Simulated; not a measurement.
# PbS: response to strain

Aim: deform PbS (z strained by +4 % at fixed volume) and compute stress, forces and field gradients with LAPW, PAW and all-electron datasets made for the crystal.

Program: an electronic-structure code. Level of theory: DFT PBE, scalar-relativistic. These are calculated values, not measurements.

1 further run of the same task is left out (set aside as unsound or not needed).

### Step 1. Starting point

The structure is cubic, space group Pm-3m (No. 221). The conventional cell has a = 3.653 Å, b = 3.653 Å, c = 3.653 Å, α = 90.00°, β = 90.00°, γ = 90.00°. Pb (site symmetry m-3m) has 8 S at 3.16 Å as nearest neighbours. Around S (site symmetry m-3m) lie 8 Pb at 3.16 Å.

Coordinates:

```cif
data_structure
_symmetry_space_group_name_H-M 'P 1'
_symmetry_Int_Tables_number 1
_cell_length_a 3.6527
_cell_length_b 3.6527
_cell_length_c 3.6527
_cell_angle_alpha 90.000
_cell_angle_beta 90.000
_cell_angle_gamma 90.000
_cell_volume 48.74
loop_
_atom_site_label
_atom_site_type_symbol
_atom_site_fract_x
_atom_site_fract_y
_atom_site_fract_z
_atom_site_occupancy
Pb1 Pb 0.00000 0.00000 0.00000 1
S1 S 0.50000 0.50000 0.50000 1
```

Atoms are numbered in the order of the input: Pb1, S2.

### Step 2. After the deformation

Space group Pm-3m before, P4/mmm after.

### Step 3. All-electron LAPW

The input, input.yaml:

```yaml
crystal:
  lattice:
    - [3.5817649053, 0.0, 0.0]
    - [0.0, 3.5817649053, 0.0]
    - [0.0, 0.0, 3.7988057422]
  atoms:
    - { symbol: Pb, position: [0.0, 0.0, 0.0] }
    - { symbol: S, position: [0.5, 0.5, 0.5] }
kpoints:
  mp_grid: { grid: [11, 11, 11] }
scf:
  occupations: { method: fermi_dirac, width: 0.08 }
hamiltonian:
  xc: pbe
  pseudopotentials: { kind: all_electron, lapw: { basis_error: 0.00025 } }
output:
  forces: true
  stress: true
  eigenvalues: true
```

The log of the run, cut to the lines that bear on the results:

```text
LAPW: plane waves up to 6.879 Å⁻¹, error target 2.5e-4 eV per atom; small_component_spin mean_spin; S in spheres of 1.417 Å, 14 of its electrons in bands, Dirac shells []; Pb in spheres of 1.749 Å, 36 of its electrons in bands, Dirac shells []
[...]
Pseudopotentials: kind: all_electron
Pseudopotential: Pb, LAPW, valence charge 36, Koelling and Harmon's equation, gaussian nucleus
Pseudopotential: S, LAPW, valence charge 14, Koelling and Harmon's equation, gaussian nucleus
Functional definition: PBE
[...]
Crystal: 2 atoms, lattice volume = 48.735 Å³
Basis set: ecut = 180.29132671401493 eV, 261 PW (Γ), exchange–correlation at level 2
Bands: 30, of which v1, the nominal top of the filled ones, is band 25 counted from 1 (24 counted from 0)
Symmetry: 16 space group operations
Space group: P4/mmm (ITA 123), of the structure as read, at distance tolerance 3.7e-5 Å
k-points: 126 of 1331
[...]
SCF iter   1: F=—  HF=-578930.508299 eV  |F-HF|=—  |Δ(HF+E_count)|=         —  Δρ=3.69e-2  dr2=1.67e0  ethr=3.35e-3  ⟨swp⟩=2.0  Hψ=22864  notcnv=0
[...]
the basis was enlarged: its passes take 743.5 KiB over the memory plan, 1 of 1 planned eigensolver slots
[...]
SCF iter  10: F=-578929.831600 eV  HF=-578929.831600 eV  |F-HF|=5.22e-8  |Δ(HF+E_count)|=   6.34e-8  Δρ=1.01e-5  dr2=8.23e-8  ethr=6.71e-10  ⟨swp⟩=2.1  Hψ=11242  notcnv=0
[...]
SCF converged after 10 iterations
Free energy (F): -578929.831600 eV
[...]
E sigma→0 (E₀):  -578929.825033 eV
Entropy (-TS):   -0.013133 eV (-6.566 meV/atom)
Fermi energy:    12.196625 eV
[...]
--- Forces (eV/Å), atoms counted from 1 ---
  atom   1  Pb    -0.00000000     0.00000000     0.00000000
  atom   2  S      0.00000000     0.00000000     0.00000000
[...]
--- Stress (GPa, compression-positive) ---
        1.734625       0.000000       0.000000
        0.000000       1.734625       0.000000
        0.000000       0.000000      -3.357597
  P = ⅓ Tr σ = 0.0372 GPa (0.372 kbar)
--- Band table (eV; the first three rows and the last of 126) ---
[...]
```

Wall time 53 s (1 thread, shared host).

Read from it: pressure 0.04 GPa; no gap.

### Step 4. PAW on the default files

input.yaml: that of step 3 with these lines changed.

```diff
@@ -14,3 +14,3 @@
   xc: pbe
-  pseudopotentials: { kind: all_electron, lapw: { basis_error: 0.00025 } }
+  pseudopotentials: { kind: paw }
 output:
@@ -19 +19,2 @@
   eigenvalues: true
+  efg: { contact_densities: true }
```

The log of the run, cut to the lines that bear on the results:

```text
Pb: output.efg is read without spin–orbit coupling, which moves field gradients at and beside such atoms by some per cent and up to a factor of two; PAW files take it under magnetization.noncollinear and magnetization.spin_orbit
[...]
Pseudopotentials: kind: paw
Pseudopotential: Pb, paw, valence charge 14, recommended cutoff 420 eV (normal)
Pseudopotential: S, paw, valence charge 6, recommended cutoff 420 eV (normal)
Functional definition: PBE
[...]
Crystal: 2 atoms, lattice volume = 48.735 Å³
Basis set: ecut = 420 eV, 953 PW (Γ), exchange–correlation on 48×48×54 points (8 copies of the dense FFT grid, shifted against one another)
Bands: 14, of which v1, the nominal top of the filled ones, is band 10 counted from 1 (9 counted from 0)
Symmetry: 16 space group operations
Space group: P4/mmm (ITA 123), of the structure as read, at distance tolerance 3.7e-5 Å
k-points: 126 of 1331
[...]
--- Forces (eV/Å), atoms counted from 1 ---
  atom   1  Pb    -0.00000000     0.00000000     0.00000000
  atom   2  S      0.00000000     0.00000000     0.00000000
[...]
--- Stress (GPa, compression-positive) ---
        1.726757       0.000000       0.000000
        0.000000       1.726757       0.000000
        0.000000       0.000000      -3.367910
  P = ⅓ Tr σ = 0.0285 GPa (0.285 kbar)
--- PAW observables at the nuclei: V_zz in 10²¹ V/m², potentials from the cell's mean, atoms counted from 1 ---
  atom   1  Pb V_zz =    +2.191913   η = 0.0000   by run symmetry: allowed
            electrostatic potential = -17478.833363 V   contact ρ = 16532718.013897 e/Å³
  atom   2  S  V_zz =    +2.190475   η = 0.0000   by run symmetry: allowed
            electrostatic potential = -1637.904540 V   contact ρ = 19771.694593 e/Å³
--- Band table (eV; the first three rows and the last of 126) ---
  k-point 0: bands = ["-8.0227", "-7.9573", "-7.7739", "-7.7729", "-7.7729", "-4.2059", "2.1620", "6.8466", "7.6010", "7.6010", "14.2032", "14.6837", "15.1767", "15.5925"]
[...]
```

Run time: 10 s. Hardware: 1 thread, shared host.

In short: pressure 0.03 GPa; no gap; Vzz Pb1 2.19 (η = 0.00), S2 2.19 (η = 0.00) (10²¹ V/m²).

### Step 5. Datasets made for this crystal

input.yaml: that of step 4 with these lines changed.

```diff
@@ -14,3 +14,3 @@
   xc: pbe
-  pseudopotentials: { kind: paw }
+  pseudopotentials: { kind: all_electron, datasets: crystal }
 output:
```

The log of the run, cut to the lines that bear on the results:

```text
[...]
Pb: output.efg is read without spin–orbit coupling, which moves field gradients at and beside such atoms by some per cent and up to a factor of two; PAW files take it under magnetization.noncollinear and magnetization.spin_orbit
[...]
Pseudopotentials: kind: all_electron
Pseudopotential: Pb, paw, valence charge 14, recommended cutoff 260 eV (normal), Koelling and Harmon's equation, gaussian nucleus
Pseudopotential: S, paw, valence charge 6, recommended cutoff 260 eV (normal), Koelling and Harmon's equation, gaussian nucleus
Functional definition: PBE
[...]
Crystal: 2 atoms, lattice volume = 48.735 Å³
Basis set: ecut = 260 eV, 461 PW (Γ), exchange–correlation on 40×40×40 points (8 copies of the dense FFT grid, shifted against one another)
Bands: 14, of which v1, the nominal top of the filled ones, is band 10 counted from 1 (9 counted from 0)
Symmetry: 16 space group operations
[...]
        0.000000       1.735045       0.000000
        0.000000       0.000000      -3.357530
  P = ⅓ Tr σ = 0.0375 GPa (0.375 kbar)
--- PAW observables at the nuclei: V_zz in 10²¹ V/m², potentials from the cell's mean, atoms counted from 1 ---
  atom   1  Pb V_zz =    +2.160101   η = 0.0000   by run symmetry: allowed
            electrostatic potential = -17478.765988 V   contact ρ = 16521555.924295 e/Å³
  atom   2  S  V_zz =    +2.189032   η = 0.0000   by run symmetry: allowed
            electrostatic potential = -1637.815024 V   contact ρ = 19789.798042 e/Å³
--- Band table (eV; the first three rows and the last of 126) ---
  k-point 0: bands = ["-4.7595", "-4.6957", "-4.5111", "-4.5111", "-4.5108", "-0.9407", "5.4272", "10.1114", "10.8656", "10.8656", "17.4679", "17.9486", "18.4407", "18.8568"]
[...]
  guard bands above this table: 0 of the run's 14 bands, where the rule asks 2: the bands that hold charge and the lowest empty level above them stay in the table. A level can be missing at the table's top as with no guard band: raise scf.n_extra_bands
```

Run time: 23 s. Hardware: 1 thread, shared host.

In short: pressure 0.04 GPa; no gap; Vzz Pb1 2.16 (η = 0.00), S2 2.19 (η = 0.00) (10²¹ V/m²).

### Step 6. Side by side

Stress (GPa, compression positive):

```tsv
method	xx	yy	zz	yz	xz	xy
LAPW	1.73	1.73	-3.36	0.00	0.00	0.00
PAW	1.73	1.73	-3.37	0.00	0.00	0.00
crystal datasets	1.74	1.74	-3.36	0.00	0.00	0.00
```

```
          method  pressure (GPa)  Vzz Pb1 (10²¹ V/m²)  Vzz S2 (10²¹ V/m²)  SCF cycles, all passes  time
            LAPW            0.04                    –                   –                      10  53 s
             PAW            0.03                 2.19                2.19                       6  10 s
crystal datasets            0.04                 2.16                2.19                      10  23 s
```

### Step 7. Summary of results

| quantity | value |
| --- | --- |
| pressure | LAPW 0.04, PAW 0.03, crystal datasets 0.04 GPa |
| largest shear or deviatoric stress (LAPW) | 3.39 GPa |

The largest part of the stress beyond the pressure is 3.39 GPa in size, in the zz component; the atoms are carried along and not relaxed. No run of the undeformed cell stands beside it, so the pressure holds what the given cell had before the change. PAW: stress within 0.01 GPa of LAPW. Crystal datasets: stress within 0.01 GPa of LAPW. Spin-orbit coupling is left out, though the cell holds Pb; in elements this heavy it can shift bands and gaps by tenths of an eV.
